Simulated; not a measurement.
# NaF: properties of a relaxed candidate, part 2 of 4

This session takes a relaxed cell of NaF and sets out to compute bands, density of states and charges, tighten the relaxation, test it by its phonons and get its elastic tensor.

DFT PBE, scalar-relativistic, plane waves, PAW. Earlier steps stand in the parts before.

## 4. Relaxing to 0.001 eV/Å, on the response runs' mesh and smearing

Contents of input.yaml:

```yaml
crystal:
  lattice:
    - [4.921219203, 2.8412672149, 1.0248192462]
    - [-4.921219203, 2.8412672149, 1.0248192462]
    - [0.0, -5.6825344799, 1.0248191076]
  atoms:
    - { symbol: Na, position: [0.350167, 0.350167, 0.03972] }
    - { symbol: Na, position: [0.350167, 0.03972, 0.350167] }
    - { symbol: Na, position: [0.03972, 0.350167, 0.350167] }
    - { symbol: F, position: [0.649535, 0.649535, 0.960876] }
    - { symbol: F, position: [0.649535, 0.960876, 0.649535] }
    - { symbol: F, position: [0.960876, 0.649535, 0.649535] }
basis:
  ecutwfc: 420
kpoints:
  mp_grid: { grid: [12, 12, 12] }
hamiltonian:
  xc: pbe
scf:
  occupations: { method: fixed }
output:
  forces: true
  stress: true
  eigenvalues: true
  write_density: true
  write_potential: true
  elf: true
  volumetric_format: npy
relax:
  adjacent_minimum: "off"
  f_tol: 0.001
  max_steps: 60
  cell: { stress_tol: 0.01 }
```

Run with:

```
$ dft run input.yaml --threads 4 --pin off --max-ram 8192MiB --backend cpu --events-out ev --progress --plain --runs-dir out
```

Standard output:

```text
Warning: RAYON_NUM_THREADS=4 ignored (pool sized by the plan → 4); use --threads N
Engine: dft, aarch64-unknown-linux-gnu
Pseudopotentials: kind: paw
Pseudopotential: Na, paw, valence charge 9, recommended cutoff 420 eV (normal), Na.paw
Pseudopotential: F, paw, valence charge 7, recommended cutoff 420 eV (normal), F.paw
Functional definition: PBE
  parameter kappa = 0.804
  parameter beta = 0.06672455060314922
  exchange = pbe_x(kappa = kappa, mu = beta*pi^2/3)
  correlation = pbe_c(beta = beta)
Crystal: 6 atoms, lattice volume = 85.977 Å³
Basis set: ecut = 420 eV, 1695 PW (Γ), exchange–correlation on 80×80×80 points (8 copies of the dense FFT grid, shifted against one another)
Bands: 30, of which v1, the nominal top of the filled ones, is band 24 counted from 1 (23 counted from 0)
Symmetry: 6 space group operations
Space group: R3m (ITA 160), of the structure as read, at distance tolerance 4.4e-5 Å
k-points: 189 of 1728 (time reversal used)
Non-local potential: Na, projectors of the file, l = 0: 3, l = 1: 2, l = 2: 1
Non-local potential: F, projectors of the file, l = 0: 2, l = 1: 2, l = 2: 1
PAW form: soft (Blöchl's): semilocal exchange-correlation on the pseudo side does not see the compensation charge
PAW one-centre angular grid: Na, 110 points (default); XC on 64 Gauss nodes
PAW one-centre angular grid: F, 110 points (default); XC on 64 Gauss nodes
Initial density: superposition of atomic densities (neutral atoms: chi_scale 0, normalization atom), corrected by the library's trained network
Initial wavefunctions: pseudopotential atomic-orbital guess
Functional: x = pbe(κ = 0.804, μ = 0.2195149727645171), c = pbe(β = 0.06672455060314922)
SCF iter   1: F=—  HF=-6891.720594 eV  |F-HF|=—  |Δ(HF+E_count)|=         —  Δρ=7.18e-4  dr2=2.39e-4  ethr=1.77e-3  ⟨swp⟩=4.8  Hψ=19832  notcnv=0  defer=731
preconditioner: auto → Resta (q_TF=auto, 2.476 Å⁻¹)  ε∞=2.3  [insulator: Δε(μ)=5.462 eV  Ē_g=22.510 eV  n_scr=18 (ndim 8)  ℏωp=26.0 eV  f_vac=0.224  ε∞_Penn≈2.3]
SCF iter   2: F=—  HF=-6891.719089 eV  |F-HF|=—  |Δ(HF+E_count)|=   1.50e-3  Δρ=4.76e-4  dr2=8.72e-5  ethr=4.99e-7  ⟨swp⟩=2.0  Hψ=12099  notcnv=0  defer=753
SCF iter   3: F=—  HF=-6891.719169 eV  |F-HF|=—  |Δ(HF+E_count)|=   7.93e-5  Δρ=2.11e-4  dr2=2.03e-5  ethr=1.82e-7  ⟨swp⟩=2.0  Hψ=7260  notcnv=0  defer=747
SCF iter   4: F=—  HF=-6891.719267 eV  |F-HF|=—  |Δ(HF+E_count)|=   9.82e-5  Δρ=6.31e-5  dr2=1.69e-6  ethr=4.23e-8  ⟨swp⟩=2.0  Hψ=10317  notcnv=0  defer=754
SCF iter   5: F=—  HF=-6891.719267 eV  |F-HF|=—  |Δ(HF+E_count)|=   1.74e-7  Δρ=4.28e-5  dr2=6.84e-7  ethr=3.51e-9  ⟨swp⟩=2.0  Hψ=8944  notcnv=0  defer=754
SCF iter   6: F=-6891.719267 eV  HF=-6891.719267 eV  |F-HF|=6.94e-9  |Δ(HF+E_count)|=   2.56e-7  Δρ=3.98e-6  dr2=1.26e-8  ethr=2.08e-10  ⟨swp⟩=10.9  Hψ=41551  notcnv=0
SCF 1 converged in 6 iterations: F = -6891.719267 eV  dr2 = 1.26e-8
relax step   1: F+E_penalty+E_count = -6891.71926698 eV  Δ(F+E_penalty+E_count) = +0.000e0 eV  max|allowed force component| = 3.258e-3 eV/Å  Δτ_max = 0.0000 Å  P = +0.023 GPa  Ω = 85.977 Å³  (6 SCF iters, dr2 threshold 1.00e-7 eV, accepted)
Crystal: 6 atoms, lattice volume = 85.994 Å³
Initial density: handed on by an earlier stage of this run
Initial wavefunctions: those handed on with the density
iter 1 solved again at ethr=2.69e-9 eV; its pass at ethr=3.10e-3 eV (dr2=1.29e-6 eV) is discarded
SCF iter   1: F=—  HF=-6891.719238 eV  |F-HF|=—  |Δ(HF+E_count)|=         —  Δρ=5.02e-5  dr2=1.37e-6  ethr=2.69e-9  ⟨swp⟩=2.2  Hψ=22989  notcnv=0  defer=235
preconditioner: auto → Resta (q_TF=auto, 2.476 Å⁻¹)  ε∞=2.3  [insulator: Δε(μ)=5.467 eV  Ē_g=22.503 eV  n_scr=18 (ndim 8)  ℏωp=26.0 eV  f_vac=0.226  ε∞_Penn≈2.3]
SCF iter   2: F=—  HF=-6891.719228 eV  |F-HF|=—  |Δ(HF+E_count)|=   9.51e-6  Δρ=2.50e-5  dr2=3.01e-7  ethr=2.69e-9  ⟨swp⟩=2.4  Hψ=8364  notcnv=0  defer=235
SCF iter   3: F=—  HF=-6891.719228 eV  |F-HF|=—  |Δ(HF+E_count)|=   9.87e-8  Δρ=9.75e-6  dr2=5.46e-8  ethr=6.28e-10  ⟨swp⟩=3.0  Hψ=9370  notcnv=0  defer=235
SCF iter   4: F=—  HF=-6891.719228 eV  |F-HF|=—  |Δ(HF+E_count)|=   1.51e-8  Δρ=1.78e-6  dr2=2.34e-9  ethr=1.14e-10  ⟨swp⟩=2.0  Hψ=7364  notcnv=0  defer=235
SCF iter   5: F=-6891.719228 eV  HF=-6891.719228 eV  |F-HF|=1.27e-10  |Δ(HF+E_count)|=  2.56e-10  Δρ=5.34e-7  dr2=1.67e-10  ethr=4.36e-12  ⟨swp⟩=8.3  Hψ=31454  notcnv=0
SCF 2 converged in 5 iterations: F = -6891.719228 eV  dr2 = 1.67e-10
relax step   2: F+E_penalty+E_count = -6891.71922837 eV  Δ(F+E_penalty+E_count) = +3.860e-5 eV  max|allowed force component| = 2.642e-3 eV/Å  Δτ_max = 0.0002 Å  P = +0.014 GPa  Ω = 85.994 Å³  energy of the carried Pulay correction = -4.425e-5 eV  (5 SCF iters, dr2 threshold 2.09e-9 eV, accepted)
Crystal: 6 atoms, lattice volume = 86.027 Å³
iter 1 solved again at ethr=1.34e-8 eV; its pass at ethr=3.10e-3 eV (dr2=6.42e-6 eV) is discarded
SCF iter   1: F=—  HF=-6891.719163 eV  |F-HF|=—  |Δ(HF+E_count)|=         —  Δρ=1.19e-4  dr2=6.66e-6  ethr=1.34e-8  ⟨swp⟩=2.0  Hψ=23032  notcnv=0  defer=269
preconditioner: auto → Resta (q_TF=auto, 2.475 Å⁻¹)  ε∞=2.3  [insulator: Δε(μ)=5.466 eV  Ē_g=22.501 eV  n_scr=18 (ndim 8)  ℏωp=25.9 eV  f_vac=0.226  ε∞_Penn≈2.3]
SCF iter   2: F=—  HF=-6891.719152 eV  |F-HF|=—  |Δ(HF+E_count)|=   1.12e-5  Δρ=6.08e-5  dr2=1.74e-6  ethr=1.34e-8  ⟨swp⟩=2.0  Hψ=9369  notcnv=0  defer=269
SCF iter   3: F=—  HF=-6891.719152 eV  |F-HF|=—  |Δ(HF+E_count)|=   1.90e-7  Δρ=2.27e-5  dr2=2.66e-7  ethr=3.62e-9  ⟨swp⟩=2.1  Hψ=9349  notcnv=0  defer=269
SCF iter   4: F=—  HF=-6891.719152 eV  |F-HF|=—  |Δ(HF+E_count)|=   7.43e-8  Δρ=3.82e-6  dr2=8.82e-9  ethr=5.54e-10  ⟨swp⟩=2.0  Hψ=7566  notcnv=0  defer=269
SCF iter   5: F=-6891.719152 eV  HF=-6891.719152 eV  |F-HF|=7.29e-10  |Δ(HF+E_count)|=   2.23e-9  Δρ=1.06e-6  dr2=6.78e-10  ethr=1.42e-12  ⟨swp⟩=8.0  Hψ=34243  notcnv=0
SCF 3 converged in 5 iterations: F = -6891.719152 eV  dr2 = 6.78e-10
relax step   3: F+E_penalty+E_count = -6891.71915171 eV  Δ(F+E_penalty+E_count) = +7.666e-5 eV  max|allowed force component| = 7.150e-4 eV/Å  Δτ_max = 0.0005 Å  P = -0.005 GPa  Ω = 86.027 Å³  energy of the carried Pulay correction = -1.272e-4 eV  (5 SCF iters, dr2 threshold 6.79e-10 eV, accepted)
Initial wavefunctions: pseudopotential atomic-orbital guess (no wavefunctions were taken with the density)
iter 1 solved again at ethr=5.48e-8 eV; its pass at ethr=3.10e-3 eV (dr2=2.63e-5 eV) is discarded
SCF iter   1: F=—  HF=-6891.718719 eV  |F-HF|=—  |Δ(HF+E_count)|=         —  Δρ=1.16e-4  dr2=2.69e-7  ethr=5.48e-8  ⟨swp⟩=3.8  Hψ=36086  notcnv=0  defer=751
preconditioner: auto → Resta (q_TF=auto, 2.475 Å⁻¹)  ε∞=2.3  [insulator: Δε(μ)=5.466 eV  Ē_g=22.506 eV  n_scr=18 (ndim 8)  ℏωp=25.9 eV  f_vac=0.226  ε∞_Penn≈2.3]
SCF iter   2: F=—  HF=-6891.719140 eV  |F-HF|=—  |Δ(HF+E_count)|=   4.21e-4  Δρ=5.84e-5  dr2=8.19e-8  ethr=5.60e-10  ⟨swp⟩=2.0  Hψ=9385  notcnv=0  defer=655
SCF iter   3: F=—  HF=-6891.719266 eV  |F-HF|=—  |Δ(HF+E_count)|=   1.26e-4  Δρ=1.90e-5  dr2=1.28e-8  ethr=1.71e-10  ⟨swp⟩=2.0  Hψ=9369  notcnv=0  defer=748
SCF iter   4: F=—  HF=-6891.719280 eV  |F-HF|=—  |Δ(HF+E_count)|=   1.39e-5  Δρ=1.08e-6  dr2=5.08e-10  ethr=2.68e-11  ⟨swp⟩=2.0  Hψ=9370  notcnv=0  defer=756
SCF iter   5: F=—  HF=-6891.719280 eV  |F-HF|=—  |Δ(HF+E_count)|=   7.99e-9  Δρ=3.46e-7  dr2=1.00e-10  ethr=1.06e-12  ⟨swp⟩=2.1  Hψ=8804  notcnv=0  defer=756
SCF iter   6: F=—  HF=-6891.719280 eV  |F-HF|=—  |Δ(HF+E_count)|=  1.20e-10  Δρ=1.63e-7  dr2=2.25e-11  ethr=1.00e-12  ⟨swp⟩=1.4  Hψ=5508  notcnv=0  defer=756
SCF iter   7: F=-6891.719280 eV  HF=-6891.719280 eV  |F-HF|=9.09e-13  |Δ(HF+E_count)|=  1.55e-11  Δρ=4.27e-8  dr2=1.64e-12  ethr=1.00e-12  ⟨swp⟩=9.8  Hψ=29828  notcnv=0
SCF 4 converged in 7 iterations: F = -6891.719280 eV  dr2 = 1.64e-12
relax step   4: F+E_penalty+E_count = -6891.71928011 eV  Δ(F+E_penalty+E_count) = -1.284e-4 eV  max|allowed force component| = 7.152e-4 eV/Å  Δτ_max = 0.0000 Å  P = -0.002 GPa  Ω = 86.027 Å³  stress off target by 3.19e-3 GPa  SCF on the basis re-selected at this cell (its energy is not comparable with the rows above)  (7 SCF iters)
basis re-selected at this cell: Δ(F+E_penalty+E_count) = -1.284e-4 eV, ΔP = +0.003 GPa vs the last step (what re-selecting the basis moved, of the pressure what is left beyond the Pulay correction that the steps carried, after the strain that the cell walked since its last selection, with what the two solves' SCF thresholds leave and, on support functions, any second-order correction that the steps lacked; it is no measure of the basis error at this ecutwfc). This SCF's stress stands 3.19e-3 GPa from its target on what of the cell is left free (relax.cell.stress_tol is 1.00e-2 GPa) and its largest allowed force component is 7.15e-4 eV/Å (relax.f_tol is 1.00e-3 eV/Å): within both
SCF converged after 7 iterations
Free energy (F): -6891.719280 eV
Harris-Foulkes:  -6891.719280 eV  (|F-HF|=9.09e-13)
Internal energy: -6891.719280 eV  (E = F + TS)
E sigma→0 (E₀):  -6891.719280 eV
Fermi energy:    0.199270 eV
--- Per-component energies (eV) ---
  E_band       = -751.757134
  E_kinetic    = 985.814076
  E_local      = -5493.769228  (includes V_loc(G=0)·N_el)
  E_nonlocal   = 565.773860
  E_hartree    = 1984.512399
  E_xc         = -359.990459
  E_vxc        = -461.703468  (∫ρ·V_xc dr)
  E_paw        = -1390.684953  (= ΣΔE_a)
  E_vpaw       = -316.903567  (= ΣTr[D̂ρ^β])
  E_aug_tail   = 0.006324  (compensation charges beyond the density's cutoff)
  E_ewald      = -3183.381300
  E_smearing   = -0.000000  (= −TS)
  E_closure    = -0.000000  (closes the sum)
  Σ components = -6891.719280   (vs F -6891.719280, Δ=0.00e0)
--- Forces (eV/Å), atoms counted from 1 ---
  atom   1  Na     0.00000000     0.00032199    -0.00071521
  atom   2  Na     0.00027886    -0.00016100    -0.00071521
  atom   3  Na    -0.00027886    -0.00016100    -0.00071521
  atom   4  F     -0.00000000    -0.00008622     0.00071519
  atom   5  F     -0.00007467     0.00004311     0.00071519
  atom   6  F      0.00007467     0.00004311     0.00071519
  max |Σ_I F_I| component: 7.67e-8 eV/Å
--- Stress (GPa, compression-positive) ---
       -0.003190       0.000000       0.000000
       -0.000000      -0.003190      -0.000000
        0.000000      -0.000000       0.001398
  P = ⅓ Tr σ = -0.0017 GPa (-0.017 kbar)
--- Band table (eV; the first three rows and the last of 189) ---
  k-point 0: bands = ["-47.3887", "-47.3786", "-47.3786", "-19.7562", "-19.7562", "-19.3833", "-19.3000", "-19.2718", "-19.2718", "-19.2548", "-19.2413", "-19.2413", "-18.9051", "-18.2910", "-18.2910", "-0.9488", "-0.8160", "-0.8160", "-0.5708", "0.0033", "0.0033", "0.1546", "0.1950", "0.1950", "5.6644", "10.5210", "10.9074", "12.1244", "12.1244", "13.3865"]
  k-point 1: bands = ["-47.3880", "-47.3781", "-47.3781", "-19.7433", "-19.7395", "-19.3814", "-19.3274", "-19.2979", "-19.2736", "-19.2721", "-19.2495", "-19.2477", "-18.8286", "-18.3027", "-18.2982", "-0.9525", "-0.8099", "-0.7683", "-0.5387", "-0.0187", "-0.0033", "0.0446", "0.1271", "0.1316", "5.8702", "10.5513", "10.9067", "12.1572", "12.1930", "13.5975"]
  k-point 2: bands = ["-47.3861", "-47.3767", "-47.3766", "-19.7091", "-19.6922", "-19.4560", "-19.3723", "-19.2927", "-19.2861", "-19.2841", "-19.2635", "-19.2587", "-18.6872", "-18.3361", "-18.3178", "-0.9370", "-0.7836", "-0.6650", "-0.4617", "-0.2657", "-0.1244", "-0.1126", "0.0321", "0.0563", "6.4313", "10.6548", "10.9249", "12.2744", "12.4113", "14.1258"]
  k-point 188: bands = ["-47.3768", "-47.3716", "-47.3716", "-19.6913", "-19.5675", "-19.5675", "-19.3481", "-19.3276", "-19.3276", "-19.3012", "-19.3012", "-19.2541", "-18.4206", "-18.4206", "-18.4001", "-1.0660", "-0.9974", "-0.9974", "-0.6519", "-0.4354", "-0.4354", "-0.0788", "-0.0788", "-0.0296", "11.1343", "11.1793", "11.1793", "11.5544", "11.5544", "12.6552"]
--- Relaxed structure (3 steps of the walk, 3 accepted, 1 SCFs on fresh bases) ---
  F+E_penalty+E_count = -6891.71928011 eV   max|allowed force component| = 7.152e-4 eV/Å   (the final SCF, on the basis selected at the relaxed cell)
  cell:  # Å, volume = 86.0267 Å³
    - [4.922515292208722, 2.8420155123639805, 1.024869269547407]
    - [-4.922515292208722, 2.8420155123639805, 1.024869269547407]
    - [3.3421048745117637e-19, -5.684031074776283, 1.0248691307608144]
  atoms:
    - { symbol: Na, position: [0.3499682743300057, 0.3499682743300057, 0.039548322236648364] }
    - { symbol: Na, position: [0.3499682743300057, 0.03954832223664839, 0.34996827433000577] }
    - { symbol: Na, position: [0.03954832223664839, 0.3499682743300057, 0.34996827433000577] }
    - { symbol: F, position: [0.6497434966225983, 0.6497434966225983, 0.9610281358581436] }
    - { symbol: F, position: [0.6497434966225984, 0.9610281358581435, 0.6497434966225986] }
    - { symbol: F, position: [0.9610281358581435, 0.6497434966225984, 0.6497434966225986] }
```

It took 45 s on 4 threads of Arm Neoverse V2, shared host; peak memory 0.65 GiB.

Relaxation path:

| step | energy from step 1 (eV/cell) | largest force component (eV/Å) | pressure (GPa) | volume (Å³) |
| --- | --- | --- | --- | --- |
| 1 | 0.0000 | 0.0033 | 0.02 | 85.98 |
| 2 | 0.0000 | 0.0026 | 0.01 | 85.99 |
| 3 | 0.0001 | 0.0007 | 0.00 | 86.03 |
| 4 | 0.0000 | 0.0007 | 0.00 | 86.03 |

Step 1 is the start. Step 4 repeats the geometry before it on a plane-wave basis chosen anew for that cell, so its energy need not be comparable with the rows above.

Lengths and angles in the start's conventional setting:

|  | before | after | change |
| --- | --- | --- | --- |
| a (Å) | 9.842 | 9.845 | 0.0 % |
| b (Å) | 9.842 | 9.845 | 0.0 % |
| c (Å) | 3.074 | 3.075 | 0.0 % |
| volume (Å³/atom) | 14.33 | 14.34 | +0.1 % |
| shortest distance (Å) | 2.214 | 2.216 | +0.1 % |
| space group (0.01 Å) | R3m | R3m | same |

The run keeps the 6 symmetry operations of the start, so it could not have lowered the symmetry.

The maps below are laid out on this run's own conventional cell (a, b, c = 9.845, 9.845, 3.075 Å).

Density in a lattice plane of the grid's cell (edges 9.85 and 9.85 Å, at 0.087 of the third edge), which holds F.

Ten even steps from '0' (0.01 e/Å³) to '9' (11.49 e/Å³):
```
000100000000000000000000
003300000012000000141000
001000000021000000110000
000000000000000000000000
000000000000000000000000
000000000000000000000000
000000000000000000000000
000110000001000000000000
001300000021000000000000
000000000000002100000120
000000000000179200003950
000000000000263000015510
000000000000000000000000
000000000000000000000000
000100000000000000000000
003300000000001100000000
000000000000058200000000
000000000000285000000000
000000000000110000000000
000000000000000000000000
```
Columns run along the first of these edges and rows up along the second, over one cell in 24 and 20 even steps from the bottom left corner. Atoms in the plane (fractional): F at (0.56, 0.13), F at (0.56, 0.44), F at (0.87, 0.44).

ELF in the same plane.

Ten even steps from ' ' (0.00) to '@' (0.81):
```
    --++==            ::..          ..++++::    
  --####++        ..**##++        ..**##**..  ..
  ==##++  ..--::  ==##**  ..--::  ::****....==::
  ....  ..==++::  ::--  ..++++::    ..  ..++++::
      ..==++++::      ::++++==..      ..==++==..
      ........        ........        ..::::..  
        ..            ..                        
    ::****::        ++**++    ....          ..::
::  **##++  ....  ==####....**##**::    ..++####
::  ++--  ::++::  --++  ::@@@@@@%%::  ::%%@@@@@@
::      --++++::      --@@%%##@@**  ..##@@**@@@@
      ::====--..    ::%%@@%%@@%%::  ==@@@@@@@@**
                    --##@@@@**::    ==%%@@%%++..
      ....          ..----..        ..----::    
    ++##++                ..--++--              
  ==####--  ::::        --%%@@@@##::      ..::..
  ==++::  --==--      ==@@@@##@@##::    ..====::
      ..==++==::    ::%%@@##@@@@++    ..==++++::
      ::----::      ==%%@@@@%%++..    ..----::..
                    ..::::::..                  
```
Columns run along the first of these edges and rows up along the second, over one cell in 24 and 20 even steps from the bottom left corner. Atoms in the plane (fractional): F at (0.56, 0.13), F at (0.56, 0.44), F at (0.87, 0.44).

Both are smooth fields of the valence electrons: close to the nuclei they are not physical.

Outside the cores ELF peaks at 0.82 in the shell around F, 0.6 Å from F.

(Continued in part 3 of 4.)
